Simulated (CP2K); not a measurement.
# PM6 run of [BF4]− (tetrafluoroborate)

Aim: the energy change on altering one bond length of [BF4]− (tetrafluoroborate) at PM6, from 2 runs. 

Program for the calculation: CP2K 2026.2.

3 further runs of the same task are left out: 3 that didn't finish. Runs told in other sessions of the task aren't counted.

### Step 1. The molecule

The species is [BF4]− (5 atoms), meant as a singlet with charge -1. As SMILES, `F[B-](F)(F)F`. The coordinates come from a PBE0-D4/def2-TZVPD relaxation.

Bond lengths: F1–B2 1.406 Å, B2–F3 1.406 Å, B2–F4 1.406 Å, B2–F5 1.406 Å. Angles: F1–B2–F3 109.5°, F1–B2–F4 109.5°, F1–B2–F5 109.5°, F3–B2–F4 109.5°, F3–B2–F5 109.5°, F4–B2–F5 109.5°.

### Step 2. The energy at PM6

run.inp reads:

```
&GLOBAL
  PROJECT_NAME run
  RUN_TYPE ENERGY
  PRINT_LEVEL MEDIUM
&END GLOBAL
&FORCE_EVAL
  METHOD QUICKSTEP
  &DFT
    CHARGE -1
    &QS
      METHOD PM6
      EPS_DEFAULT 1.0E-10
      &SE
        &COULOMB
          CUTOFF [angstrom] 50
          RC_RANGE [angstrom] 0
        &END COULOMB
        &EXCHANGE
          CUTOFF [angstrom] 50
          RC_RANGE [angstrom] 0
        &END EXCHANGE
      &END SE
    &END QS
    &POISSON
      PERIODIC NONE
      POISSON_SOLVER ANALYTIC
    &END POISSON
    &SCF
      SCF_GUESS ATOMIC
      EPS_SCF 1.0E-07
      MAX_SCF 30
      &OT
        MINIMIZER CG
        PRECONDITIONER FULL_ALL
      &END OT
      &OUTER_SCF
        EPS_SCF 1.0E-07
        MAX_SCF 8
      &END OUTER_SCF
    &END SCF
    &PRINT
      &MOMENTS
        PERIODIC F
        REFERENCE COM
        MAX_MOMENT 1
      &END MOMENTS
      &MO_CUBES
        NLUMO 1
        NHOMO -1
        WRITE_CUBE F
      &END MO_CUBES
      &HIRSHFELD OFF
      &END HIRSHFELD
    &END PRINT
  &END DFT
  &SUBSYS
    &CELL
      ABC 18.2 18.2 17.9
      PERIODIC NONE
    &END CELL
    &COORD
      F     -0.057100    -0.040200     1.404000
      B      0.000000     0.000000     0.000100
      F      0.948900    -0.931000    -0.457200
      F     -1.262500    -0.319100    -0.529700
      F      0.370700     1.290300    -0.417200
    &END COORD
    &TOPOLOGY
      &CENTER_COORDINATES
      &END CENTER_COORDINATES
    &END TOPOLOGY
  &END SUBSYS
&END FORCE_EVAL
```

Started as:

```sh
OMP_NUM_THREADS=1 cp2k.psmp -i run.inp > run.out 2>&1
```

Log, cut to the lines that bear on the results:

```text
CP2K| version string:                                       CP2K version 2026.2
[...]
 GLOBAL| Method name                                                        CP2K
[...]
 GLOBAL| Run type                                                         ENERGY
[...]
                             - Atoms:                                          5
[...]
                             - Spherical basis functions:                     20
[...]
 Number of electrons:                                                         32
[...]
     1 OT CG       0.15E+00    0.0     0.31440091       -68.0293546121 -6.80E+01
[...]
     4 OT CG       0.39E+00    0.0     0.00000006       -71.6436553566 -9.25E-12
  *** SCF run converged in     4 steps ***
  Core-core repulsion energy [eV]:                           2263.54516228373495
  Core Hamiltonian energy [eV]:                             -3347.66196679764607
  Two-electron integral energy [eV]:                        -1730.81240456232399
  Electronic energy [eV]:                                   -4213.06816907880875
  Total energy [eV]:                                        -1949.52300679507357
  Atomic reference energy [eV]:                              1931.32811993578184
  Heat of formation [kcal/mol]:                              -419.58409195825442
[...]
 SE_DIPOLE| Moment [Debye]         -0.00004831       0.00009698      -0.00127219
 SE_DIPOLE| Derivative [a.u.]       0.00000000       0.00000000       0.00000000
 *** WARNING in qs_scf_post_se.F:140 :: Printing of MO cube files not ***
 *** implemented for Semi-Empirical method.                           ***
 ENERGY| Total FORCE_EVAL ( QS ) energy [hartree]            -71.643655356592845
[...]
```

It took 0.99 s on 1 thread of Intel Xeon 6975P-C (Granite Rapids), shared host; peak memory 0.26 GiB.

### Step 3. The distorted shape, same level

run.inp: that of step 2 with these lines changed.

```diff
@@ -1,3 +1,3 @@
 &GLOBAL
-  PROJECT_NAME run
+  PROJECT run
   RUN_TYPE ENERGY
@@ -5,4 +5,5 @@
 &END GLOBAL
+
 &FORCE_EVAL
-  METHOD QUICKSTEP
+  METHOD QS
   &DFT
@@ -57,3 +58,3 @@
     &CELL
-      ABC 18.2 18.2 17.9
+      ABC 18.2 18.2 18.6
       PERIODIC NONE
@@ -61,3 +62,3 @@
     &COORD
-      F     -0.057100    -0.040200     1.404000
+      F     -0.085652    -0.060301     2.105996
       B      0.000000     0.000000     0.000100
```

Started as:

```sh
OMP_NUM_THREADS=1 cp2k.psmp run.inp > run.out
```

Log, cut to the lines that bear on the results:

```text
CP2K| version string:                                       CP2K version 2026.2
[...]
 GLOBAL| Method name                                                        CP2K
[...]
 GLOBAL| Run type                                                         ENERGY
[...]
                             - Atoms:                                          5
[...]
                             - Spherical basis functions:                     20
[...]
 Number of electrons:                                                         32
[...]
     1 OT CG       0.15E+00    0.0     0.34285150       -68.0864744470 -6.81E+01
[...]
     4 OT CG       0.41E+00    0.0     0.00000005       -71.5386883840 -1.03E-11
  *** SCF run converged in     4 steps ***
  Core-core repulsion energy [eV]:                           2082.56956976297079
  Core Hamiltonian energy [eV]:                             -3362.07898756274381
  Two-electron integral energy [eV]:                        -1334.31458482186099
  Electronic energy [eV]:                                   -4029.23627997367430
  Total energy [eV]:                                        -1946.66671021070306
  Atomic reference energy [eV]:                              1931.32811993578184
  Heat of formation [kcal/mol]:                              -353.71632273359683
[...]
 SE_DIPOLE| Moment [Debye]         -0.16745385      -0.11774255       4.11447004
 SE_DIPOLE| Derivative [a.u.]       0.00000000       0.00000000       0.00000000
 *** WARNING in qs_scf_post_se.F:140 :: Printing of MO cube files not ***
 *** implemented for Semi-Empirical method.                           ***
 ENERGY| Total FORCE_EVAL ( QS ) energy [hartree]            -71.538688383967440
[...]
```

Run time: 0.97 s. Hardware: 1 thread of Intel Xeon 6975P-C (Granite Rapids), shared host; peak memory 0.26 GiB.

### Step 4. What came out

At PM6:

| quantity | value |
| --- | --- |
| first shape: total energy | -71.64366 Eh |
| first shape: heat of formation | -419.6 kcal/mol |
| distorted shape: total energy | -71.53869 Eh |
| distorted shape: heat of formation | -353.7 kcal/mol |
| energy change with the F1–B2 bond stretched from 1.406 to 2.108 Å | 2.856 eV |

In words: With the F1–B2 bond stretched from 1.406 to 2.108 Å the energy rises by 2.86 eV (276 kJ/mol). The first shape isn't relaxed at this level, so the change isn't measured from a minimum.
